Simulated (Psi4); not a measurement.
# PBE/6-311++G(2d,2p) (density fitting, sweep point 8) run of C3H7B (SMILES C=CBC)

Aim: the vertical ionisation energy of C3H7B at PBE/6-311++G(2d,2p) (density fitting, sweep point 8), from 2 runs. 

The results are computed with Psi4 1.11.

5 further runs of the same task are left out: 4 that didn't finish, 1 set aside as unsound or not needed.

### 1 The system as given

C3H7B has 11 atoms, charge 0, and is taken as a singlet. As SMILES, `C=CBC`. Geometry: relaxed at PBE0-D4/def2-TZVP. This is one conformer, not always the lowest.

Bond lengths: C1–C2 1.337 Å, C2–B3 1.544 Å, B3–C4 1.560 Å, C1–H5 1.087 Å, C1–H6 1.087 Å, C2–H7 1.091 Å, B3–H8 1.203 Å, C4–H9 1.098 Å, C4–H10 1.090 Å, C4–H11 1.098 Å. Some angles: C1–C2–B3 121.1°, C2–B3–C4 121.9°, C1–C2–H7 117.6°, B3–C2–H7 121.2°, C2–C1–H5 123.0°, C2–C1–H6 120.6°, C2–B3–H8 116.7°, C4–B3–H8 121.5°, B3–C4–H9 109.7°, B3–C4–H10 115.5°.

### 2 The energy at PBE/6-311++G(2d,2p) (density fitting, sweep point 8)

Contents of job.dat:

```
memory 1600 MB

molecule m {
  0 1
  C     -1.811200     0.396800     0.970100
  C     -0.942800    -0.124700     0.097600
  B      0.556800     0.239600     0.148600
  C      1.587000    -0.368900    -0.853000
  H     -2.871700     0.158400     0.964800
  H     -1.475800     1.092700     1.734300
  H     -1.331100    -0.818800    -0.648500
  H      0.894500     1.017600     1.001800
  H      1.279900    -0.144300    -1.882900
  H      2.618100    -0.040700    -0.722200
  H      1.561700    -1.464800    -0.790200
  symmetry c1
}

set basis 6-311++G(2d,2p)
set puream true
set scf_type df
set dft_radial_points 99
set dft_spherical_points 590

energy_value, wavefunction = energy('pbe', return_wfn=True)
```

Started as:

```bash
$ psi4 -n 1 job.dat job.out
```

job.out:

```text
[...]
  Running in c1 symmetry.
[...]
  Nuclear repulsion =   98.722250610762131
[...]
  Multiplicity = 1
[...]
  Nalpha       = 15
  Nbeta        = 15
[...]
    Number of basis functions: 178
[...]
   @DF-RKS iter   1:  -142.40863117592983   -1.67580e-01   6.74902e-03 ADIIS/DIIS
[...]
   @DF-RKS iter  10:  -143.17726644826007   -7.79189e-08   3.78850e-07 DIIS
[...]
    Orbital Energies [Eh]
    ---------------------
    Doubly Occupied:
       1A     -9.896310     2A     -9.867944     3A     -9.850252
       4A     -6.487808     5A     -0.698868     6A     -0.629169
       7A     -0.522876     8A     -0.441702     9A     -0.391289
      10A     -0.370553    11A     -0.353795    12A     -0.335356
      13A     -0.279608    14A     -0.268052    15A     -0.263854
[...]
  @DF-RKS Final Energy:  -143.17726644826007
   => Energetics <=
    Nuclear Repulsion Energy =             98.7222506107621314
    One-Electron Energy =                -386.2272313471063399
    Two-Electron Energy =                 167.0399119908576608
    DFT Exchange-Correlation Energy =     -22.7121977027734978
    Empirical Dispersion Energy =           0.0000000000000000
    VV10 Nonlocal Energy =                  0.0000000000000000
    Total Energy =                       -143.1772664482600703
[...]
 Multipole Moments:
 ------------------------------------------------------------------------------------
     Multipole            Electronic (a.u.)      Nuclear  (a.u.)        Total (a.u.)
 ------------------------------------------------------------------------------------
 L = 1.  Multiply by 2.5417464519 to convert [e a0] to [Debye]
 Dipole X            :         -1.1238516            0.8485777           -0.2752739
 Dipole Y            :          0.4217503           -0.5481407           -0.1263904
 Dipole Z            :          0.7863652           -0.8643149           -0.0779498
 Magnitude           :                                                    0.3127721
[...]
```

Run time: 32 s. Hardware: 1 thread of Intel Xeon 6975P-C (Granite Rapids), shared host; peak memory 1.3 GiB.

### 3 The doublet cation at the same level

Contents of input.in:

```
memory 1600 mb

molecule geom {
  1 2
  C     -1.811200     0.396800     0.970100
  C     -0.942800    -0.124700     0.097600
  B      0.556800     0.239600     0.148600
  C      1.587000    -0.368900    -0.853000
  H     -2.871700     0.158400     0.964800
  H     -1.475800     1.092700     1.734300
  H     -1.331100    -0.818800    -0.648500
  H      0.894500     1.017600     1.001800
  H      1.279900    -0.144300    -1.882900
  H      2.618100    -0.040700    -0.722200
  H      1.561700    -1.464800    -0.790200
  symmetry c1
}

set {
  basis                6-311++G(2d,2p)
  reference            uks
  puream               true
  scf_type             df
  dft_radial_points    99
  dft_spherical_points 590
  maxiter              100
}

e, wfn = energy('pbe', return_wfn=True)
```

Started as:

```bash
$ psi4 -i input.in -o input.out -n 1
```

input.out:

```text
[...]
  Running in c1 symmetry.
[...]
  Nuclear repulsion =   98.722250610762131
[...]
  Multiplicity = 2
[...]
  Nalpha       = 15
  Nbeta        = 14
[...]
    Number of basis functions: 178
[...]
   @DF-UKS iter   1:  -142.27437463273921   -3.33239e-02   5.62670e-03 ADIIS/DIIS
[...]
   @DF-UKS iter  68:  -142.79823947656135   -7.95421e-07   8.26680e-07 DIIS
[...]
   @S^2 Observed:                7.534506568E-01
[...]
    Orbital Energies [Eh]
    ---------------------
    Alpha Occupied:
       1A    -10.152902     2A    -10.137406     3A    -10.067173
       4A     -6.742307     5A     -0.960097     6A     -0.846405
       7A     -0.763354     8A     -0.688099     9A     -0.631690
      10A     -0.603493    11A     -0.565498    12A     -0.555783
      13A     -0.523723    14A     -0.512686    15A     -0.510065
    Alpha Virtual:
      16A     -0.336852    17A     -0.229479    18A     -0.160780
      19A     -0.147889    20A     -0.144603    21A     -0.114391
      22A     -0.112851    23A     -0.100957    24A     -0.091273
      25A     -0.075116    26A     -0.070462    27A     -0.061364
[...]
  @DF-UKS Final Energy:  -142.79823947656135
   => Energetics <=
    Nuclear Repulsion Energy =             98.7222506107621314
    One-Electron Energy =                -379.0976071289388756
    Two-Electron Energy =                 159.9871215496067975
    DFT Exchange-Correlation Energy =     -22.4100045079913812
    Empirical Dispersion Energy =           0.0000000000000000
    VV10 Nonlocal Energy =                  0.0000000000000000
    Total Energy =                       -142.7982394765613492
[...]
 Multipole Moments:
 ------------------------------------------------------------------------------------
     Multipole            Electronic (a.u.)      Nuclear  (a.u.)        Total (a.u.)
 ------------------------------------------------------------------------------------
 L = 1.  Multiply by 2.5417464519 to convert [e a0] to [Debye]
 Dipole X            :         -1.2873073            0.8485777           -0.4387296
 Dipole Y            :          0.5890701           -0.5481407            0.0409294
 Dipole Z            :          1.0045063           -0.8643149            0.1401914
 Magnitude           :                                                    0.4623987
[...]
```

It took 4.2 min on 1 thread of Intel Xeon 6975P-C (Granite Rapids), shared host; peak memory 1.3 GiB.

### 4 Results

At PBE/6-311++G(2d,2p) (density fitting, sweep point 8):

| quantity | value |
| --- | --- |
| singlet C3H7B: total energy | -143.17727 Eh |
| singlet C3H7B: dipole moment | 0.79 D |
| singlet C3H7B: HOMO energy | -7.18 eV |
| singlet C3H7B: LUMO energy | -2.63 eV |
| singlet C3H7B: HOMO–LUMO gap | 4.55 eV |
| doublet cation: total energy | -142.79824 Eh |
| doublet cation: HOMO energy (highest over α and β) | -13.47 eV |
| doublet cation: LUMO energy (lowest over α and β) | -13.39 eV |
| doublet cation: ⟨S²⟩ | 0.753 |
| vertical ionisation energy (to the doublet cation) | 10.314 eV |

**Reading.** Removing an electron at fixed nuclei costs 10.31 eV (238 kcal/mol). −ε(HOMO) before ionisation, 7.18 eV, is 3.13 eV below this ionisation energy.
